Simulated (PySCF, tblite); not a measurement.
**C₅H₁₃BGe: geometry, infrared bands and NMR shifts**

Aim: predict the infrared bands and NMR shifts of C₅H₁₃BGe (`[BH]1CCCC[CH2][GeH2]1`).

Computed with tblite 0.8.0 and PySCF 2.14.0, with density-fitted response routines of our own, on a single molecule in the gas phase. Atoms are numbered from 0 throughout.

## 1. The starting structure

20 atoms, charge 0, multiplicity 1; geometry from: force field or distance geometry start.

Bonds of the start (Å): B0–C1 1.60, C1–C2 1.55, C2–C3 1.53, C3–C4 1.54, C4–C5 1.54, C5–Ge6 1.95, Ge6–B0 2.00, B0–H7 1.19, C1–H8 1.10, C1–H9 1.10, C2–H10 1.12, C2–H11 1.11, C3–H12 1.10, C3–H13 1.12, C4–H14 1.10, C4–H15 1.12, C5–H16 1.10, C5–H17 1.12, Ge6–H18 1.54, Ge6–H19 1.56.

## 2. Geometry optimisation with GFN2-xTB

What the job is given:

```
{"job": {"kind": "relax", "xc": "GFN2-xTB", "basis": "xTB"}, "charge": 0, "multiplicity": 1}
B     -0.204900     1.941100    -0.386900
C     -1.398800     0.937200    -0.738100
C     -1.616700    -0.109300     0.386500
C     -0.813900    -1.395700     0.197500
C      0.637700    -1.326300     0.721700
C      1.605700    -0.684600    -0.287700
Ge     1.651800     1.257000    -0.109700
H     -0.422300     3.107000    -0.296400
H     -2.312100     1.535000    -0.850900
H     -1.190400     0.437000    -1.696500
H     -2.704000    -0.390500     0.344100
H     -1.461500     0.327500     1.394800
H     -0.850200    -1.748500    -0.839700
H     -1.319600    -2.191300     0.800600
H      0.981400    -2.358700     0.888700
H      0.683200    -0.809600     1.711400
H      1.352300    -0.954000    -1.326400
H      2.636600    -1.059100    -0.080900
H      2.604100     1.864200    -1.159900
H      2.136300     1.632200     1.324700
```

On the command line:

```bash
$ OMP_NUM_THREADS=1 python probes_run.py task.json out
```

One launch serves the whole session: the jobs run in the order shown.

Standard output:

```text
step      E/eV     max force
  0    -556.53836    1.237
  1    -556.63917    0.594
  2    -556.69294    0.433
  3    -556.72238    0.311
  4    -556.73842    0.292
  5    -556.74848    0.213
  6    -556.76080    0.346
  7    -556.77023    0.318
  8    -556.77560    0.146
  9    -556.77802    0.092
 10    -556.77967    0.112
 11    -556.78112    0.135
 12    -556.78219    0.094
 13    -556.78286    0.053
 14    -556.78335    0.050
 15    -556.78381    0.066
 16    -556.78428    0.063
 17    -556.78475    0.056
 18    -556.78518    0.052
 19    -556.78559    0.048
 20    -556.78600    0.052
 21    -556.78642    0.048
 22    -556.78683    0.041
 23    -556.78720    0.047
 24    -556.78754    0.044
 25    -556.78789    0.042
 26    -556.78830    0.052
 27    -556.78876    0.061
 28    -556.78921    0.062
 29    -556.78966    0.053
 30    -556.79019    0.056
 31    -556.79086    0.066
 32    -556.79162    0.067
 33    -556.79227    0.063
 34    -556.79279    0.054
 35    -556.79329    0.054
 36    -556.79390    0.073
 37    -556.79452    0.073
 38    -556.79497    0.044
 39    -556.79523    0.035
 40    -556.79547    0.045
 41    -556.79578    0.072
 42    -556.79619    0.084
 43    -556.79665    0.068
 44    -556.79710    0.061
 45    -556.79749    0.048
 46    -556.79782    0.047
 47    -556.79809    0.045
 48    -556.79835    0.038
 49    -556.79863    0.042
 50    -556.79892    0.041
 51    -556.79918    0.035
 52    -556.79945    0.039
 53    -556.79979    0.047
 54    -556.80032    0.061
 55    -556.80117    0.088
 56    -556.80239    0.095
 57    -556.80385    0.088
 58    -556.80539    0.081
 59    -556.80600    0.134
 60    -556.80800    0.100
 61    -556.80912    0.100
 62    -556.81131    0.102
 63    -556.81283    0.107
 64    -556.81653    0.149
 65    -556.82051    0.137
 66    -556.82495    0.195
 67    -556.82371    0.255
 68    -556.83006    0.150
 69    -556.83277    0.153
 70    -556.83971    0.196
 71    -556.84356    0.161
 72    -556.84765    0.154
 73    -556.85012    0.167
 74    -556.85236    0.157
 75    -556.85680    0.179
 76    -556.86217    0.212
 77    -556.86842    0.198
 78    -556.87144    0.194
 79    -556.87591    0.147
 80    -556.87877    0.113
 81    -556.88129    0.107
 82    -556.88237    0.183
 83    -556.88468    0.082
 84    -556.88572    0.076
 85    -556.88619    0.053
 86    -556.88663    0.058
 87    -556.88715    0.046
 88    -556.88772    0.033
 89    -556.88796    0.039
 90    -556.88831    0.042
 91    -556.88860    0.049
 92    -556.88889    0.048
 93    -556.88918    0.043
 94    -556.88946    0.045
 95    -556.88968    0.045
 96    -556.88983    0.038
 97    -556.88996    0.024
 98    -556.89009    0.027
 99    -556.89022    0.031
100    -556.89034    0.022
101    -556.89046    0.031
102    -556.89057    0.024
103    -556.89073    0.032
104    -556.89097    0.038
105    -556.89134    0.053
106    -556.89181    0.062
107    -556.89222    0.041
108    -556.89247    0.041
109    -556.89268    0.046
110    -556.89302    0.049
111    -556.89355    0.065
112    -556.89411    0.055
113    -556.89446    0.036
114    -556.89464    0.030
115    -556.89477    0.025
116    -556.89492    0.028
117    -556.89512    0.025
118    -556.89525    0.028
119    -556.89533    0.025
120    -556.89540    0.020
121    -556.89547    0.015
122    -556.89554    0.017
123    -556.89559    0.018
124    -556.89564    0.015
125    -556.89569    0.013
126    -556.89575    0.011
127    -556.89580    0.014
128    -556.89583    0.011
129    -556.89586    0.011
130    -556.89589    0.010
131    -556.89592    0.010
132    -556.89594    0.011
133    -556.89597    0.011
134    -556.89599    0.009
```

Along the way: (not every step is listed)

```csv
step,energy from step 0 (eV),largest force (eV/Å)
0,0.0000,1.2367
1,-0.1008,0.5939
2,-0.1546,0.4333
3,-0.1840,0.3105
4,-0.2001,0.2920
5,-0.2101,0.2135
6,-0.2224,0.3465
7,-0.2319,0.3184
8,-0.2372,0.1459
20,-0.2476,0.0520
32,-0.2533,0.0670
44,-0.2587,0.0613
56,-0.2640,0.0948
68,-0.2917,0.1502
80,-0.3404,0.1127
92,-0.3505,0.0477
104,-0.3526,0.0383
116,-0.3566,0.0277
128,-0.3575,0.0112
129,-0.3575,0.0107
130,-0.3575,0.0100
131,-0.3576,0.0104
132,-0.3576,0.0110
133,-0.3576,0.0108
134,-0.3576,0.0086
```

Distances of close pairs at the start and the end, largest changes first:

```csv
bond,before (Å),after (Å),change (Å)
Ge6–H19,1.560,1.511,-0.049
C5–Ge6,1.950,1.990,+0.039
B0–C1,1.599,1.564,-0.035
Ge6–H18,1.542,1.511,-0.031
C2–H10,1.124,1.093,-0.031
C3–H13,1.119,1.093,-0.026
C5–H17,1.116,1.091,-0.025
C4–H15,1.117,1.093,-0.025
```

The end geometry stands in the next job.

## 3. Infrared spectrum with GFN2-xTB

What the job is given:

```
{"job": {"kind": "ir", "xc": "GFN2-xTB", "basis": "xTB"}, "charge": 0, "multiplicity": 1}
B     -0.274766     1.744670    -0.979226
C     -1.603315     1.067978    -0.507060
C     -1.460660    -0.042115     0.540340
C     -0.736455    -1.292283     0.012723
C      0.658571    -1.512515     0.604576
C      1.750530    -0.691846    -0.071972
Ge     1.444487     1.274011    -0.042665
H     -0.320870     2.494636    -1.876931
H     -2.226956     1.867343    -0.084263
H     -2.189515     0.690509    -1.351590
H     -2.454934    -0.328825     0.893348
H     -0.917610     0.355690     1.402527
H     -0.651970    -1.238345    -1.075755
H     -1.341202    -2.172892     0.242459
H      0.913883    -2.573169     0.509918
H      0.635688    -1.282360     1.672667
H      1.836132    -1.003220    -1.116158
H      2.708605    -0.915021     0.400325
H      2.712615     1.889819    -0.587784
H      1.512592     1.678616     1.411485
```

Standard output:

```text
mode    cm-1     km/mol
  1      80.8      0.25
  2     102.9      0.42
  3     169.9      2.83
  4     186.3      0.58
  5     278.2      1.05
  6     319.6      7.37
  7     362.0     37.28
  8     428.8      2.45
  9     452.3      8.75
 10     519.7     27.06
 11     554.6      1.75
 12     586.7     14.85
 13     605.4     51.25
 14     673.2     73.17
 15     718.8     37.11
 16     779.0    103.37
 17     796.6     19.08
 18     877.0     40.80
 19     891.9    133.83
 20     893.4     68.61
 21     958.8     18.54
 22     989.7     10.51
 23    1005.4      6.07
 24    1073.1     30.10
 25    1086.9     10.03
 26    1110.0     28.94
 27    1131.0      5.61
 28    1176.6      3.71
 29    1197.0      5.68
 30    1217.7      4.11
 31    1250.4      1.22
 32    1291.2      3.78
 33    1319.8      5.46
 34    1337.6      3.23
 35    1354.7      3.26
 36    1365.4      0.16
 37    1443.1     24.59
 38    1468.3      0.17
 39    1489.4      2.96
 40    1493.6      1.68
 41    1504.0      1.79
 42    1912.4    415.67
 43    1966.8    597.43
 44    2637.5    138.03
 45    2898.0     24.85
 46    2931.3     38.72
 47    2937.5      9.49
 48    2939.2     47.88
 49    2947.1     53.18
 50    2952.8     18.42
 51    2960.3      0.98
 52    2965.4     94.36
 53    2970.5    118.60
 54    2977.4     81.84
```

Which atoms move in the most intense modes:

```csv
cm⁻¹,km/mol,atoms
779,103.4,"H17 22 %, C5 19 %, H16 15 %, H19 12 %"
892,133.8,"H18 27 %, H19 25 %"
1912,415.7,"H19 53 %, H18 46 %"
1967,597.4,"H18 53 %, H19 46 %"
2638,138.0,H7 92 %
2965,94.4,"H17 38 %, H10 26 %, H12 12 %"
2970,118.6,"H15 48 %, H17 18 %, H12 14 %"
2977,81.8,"H13 63 %, H12 17 %, H10 11 %"
```

## 4. Nuclear shieldings: PBE0/pcSseg-1

Same as in step 3 but for these lines:

```diff
@@ -1,2 +1,2 @@
-{"job": {"kind": "ir", "xc": "GFN2-xTB", "basis": "xTB"}, "charge": 0, "multiplicity": 1}
+{"job": {"kind": "nmr", "xc": "PBE0", "basis": "pcSseg-1"}, "charge": 0, "multiplicity": 1}
 B     -0.274766     1.744670    -0.979226
```

With the program's defaults for keys left out, this is: GIAO PBE0/pcSseg-1 NMR shielding, non-relativistic, gas phase.

Standard output:

```text
coarse grid: 70632 points
cycle   1  E = -2299.3079826917  dE = -7.963e-02  |g| = 9.174e-01  |ddm| = 3.960e+00
cycle   2  E = -2299.2724283751  dE =  3.555e-02  |g| = 9.491e-01  |ddm| = 1.075e+00
cycle   3  E = -2299.3894500146  dE = -1.170e-01  |g| = 1.043e-01  |ddm| = 7.048e-01
cycle   4  E = -2299.3917046677  dE = -2.255e-03  |g| = 3.842e-02  |ddm| = 1.238e-01
cycle   5  E = -2299.3920426954  dE = -3.380e-04  |g| = 6.492e-03  |ddm| = 3.726e-02
cycle   6  E = -2299.3920521628  dE = -9.467e-06  |g| = 1.139e-03  |ddm| = 8.224e-03
final grid: 150128 points
cycle   7  E = -2299.3920799728  dE = -4.677e-08  |g| = 1.243e-03  |ddm| = 3.282e-03
cycle   8  E = -2299.3920797703  dE =  2.026e-07  |g| = 1.526e-03  |ddm| = 2.740e-03
cycle   9  E = -2299.3920803730  dE = -6.027e-07  |g| = 8.897e-05  |ddm| = 1.479e-03
cycle  10  E = -2299.3920803752  dE = -2.204e-09  |g| = 1.772e-05  |ddm| = 1.144e-04
cycle  11  E = -2299.3920803753  dE = -7.549e-11  |g| = 4.225e-06  |ddm| = 1.858e-05
converged SCF energy = -2299.3920803753

GIAO shielding tensors (ppm)
atom      isotropic    diamagn.    paramagn.     s11        s22        s33       span
  0 B      -20.326     189.362    -209.688   -133.561    -53.548    126.131    259.692
  1 C      140.652     250.252    -109.601    104.648    139.752    177.554     72.906
  2 C      153.149     247.877     -94.728    140.355    151.635    167.456     27.101
  3 C      149.361     247.438     -98.077    134.796    152.518    160.770     25.974
  4 C      150.561     246.324     -95.763    140.579    149.920    161.185     20.606
  5 C      169.541     248.887     -79.347    152.301    162.752    193.569     41.268
  6 Ge    1592.548    2755.371   -1162.823   1497.751   1586.627   1693.267    195.516
  7 H       20.994      28.996      -8.003     10.991     25.882     26.107     15.116
  8 H       29.978      28.311       1.668     24.251     28.254     37.429     13.177
  9 H       29.267      29.406      -0.138     24.747     28.329     34.726      9.979
 10 H       29.329      30.661      -1.332     23.963     28.245     35.780     11.817
 11 H       29.921      32.026      -2.105     26.798     30.688     32.276      5.478
 12 H       31.326      32.115      -0.790     28.292     30.599     35.086      6.794
 13 H       29.450      30.884      -1.434     23.677     28.799     35.874     12.197
 14 H       29.418      29.647      -0.229     23.346     28.338     36.570     13.224
 15 H       30.130      31.034      -0.904     26.717     28.736     34.937      8.220
 16 H       30.878      30.748       0.131     26.104     29.207     37.324     11.220
 17 H       30.362      29.731       0.632     24.281     28.569     38.237     13.956
 18 H       28.039      29.299      -1.260     21.311     22.454     40.352     19.041
 19 H       27.824      29.604      -1.780     21.199     23.944     38.329     17.129
```

Run time: 2.4 min. Hardware: 1 thread of Intel Xeon at 2.50GHz, shared host; peak memory 0.87 GiB.

The references, computed at this level on geometries of the same kind, shield at (ppm): ¹H TMS 31.72, ¹³C TMS 186.9, ¹¹B BF3·OEt2 100.1, ⁷³Ge GeMe4 1331. Their shielding less the atom's gives the shift. The references are single molecules in the gas phase. Atoms listed in one row are averaged.

```csv
atoms,environment,σ (ppm),δ (ppm)
C1,sp3 CH2 bonded to B,140.7,46.3
C3,sp3 CH2 in a ring,149.4,37.6
C4,sp3 CH2 in a ring,150.6,36.4
C2,sp3 CH2 in a ring,153.1,33.8
C5,sp3 CH2 bonded to Ge,169.5,17.4
H7,"hydrogen on a boron bonded to C, Ge, in a 7-membered ring",20.99,10.72
"H18, H19","hydrogen on a germanium bonded to C, B, in a 7-membered ring",27.93,3.79
"H8, H9",hydrogen on an sp3 CH2 bonded to B,29.62,2.09
"H10, H11",hydrogen on an sp3 CH2 in a ring,29.63,2.09
"H14, H15",hydrogen on an sp3 CH2 in a ring,29.77,1.94
"H12, H13",hydrogen on an sp3 CH2 in a ring,30.39,1.33
"H16, H17",hydrogen on an sp3 CH2 bonded to Ge,30.62,1.10
B0,"boron bonded to C, Ge, H, in a 7-membered ring",-20.3,120.4
Ge6,"germanium bonded to C, B, 2 H, in a 7-membered ring",1593,-262
```

Charges from the same density, by scheme (e):

```csv
atoms,Mulliken,IAO,Hirshfeld,ESP fit
B0,0.19,-0.04,0.11,0.34
C1,-0.45,-0.39,-0.14,-0.32
C2,-0.22,-0.25,-0.07,0.06
C3,-0.23,-0.26,-0.07,-0.16
C4,-0.21,-0.24,-0.07,-0.06
C5,-0.47,-0.48,-0.15,-0.08
Ge6,0.10,0.44,0.24,0.07
```

Mayer bond orders: B0–C1 1.00, C1–C2 1.05, C2–C3 1.00, C3–C4 1.03, C4–C5 1.03, C5–Ge6 0.94, Ge6–B0 0.97.

Ring of atoms B0, C1, C2, C3, C4, C5, Ge6: NICS(0) -0.6, NICS(1) -2.2, NICS(1)zz 3.8 ppm (means of both faces).

## 5. Summary of results

| quantity | value |
| --- | --- |
| strongest single infrared mode (GFN2-xTB) | 1967 cm⁻¹, 597 km/mol |
| zero-point energy (GFN2-xTB) | 103.7 kcal/mol |
| ¹³C shifts against TMS (PBE0/pcSseg-1) | 46.3, 37.6, 36.4, 33.8, 17.4 ppm |
| ¹H shifts against TMS (PBE0/pcSseg-1, means over atoms taken as alike) | 10.72, 3.79, 2.09, 2.09, 1.94, 1.33, 1.10 ppm |
| ¹¹B shifts against BF3·OEt2 (PBE0/pcSseg-1) | 120.4 ppm |
| ⁷³Ge shifts against GeMe4 (PBE0/pcSseg-1) | -262 ppm |

**Reading.** The optimisation took 134 steps and gained 0.358 eV; among the close pairs (by a distance rule), Ge6–H19 changed most, from 1.560 to 1.511 Å. No mode is imaginary among the 54: a minimum at this level. The strongest single mode, at 1967 cm⁻¹, moves mainly H18 and H19. Unscaled tight-binding wavenumbers are off by several per cent, some by more. Its intensities can rank the bands wrongly. At PBE0/pcSseg-1: The largest span, 260 ppm, is at B0, where the paramagnetic term is -210 ppm. Spin-orbit coupling is left out, which matters for shieldings and couplings at and beside the heavy atoms.
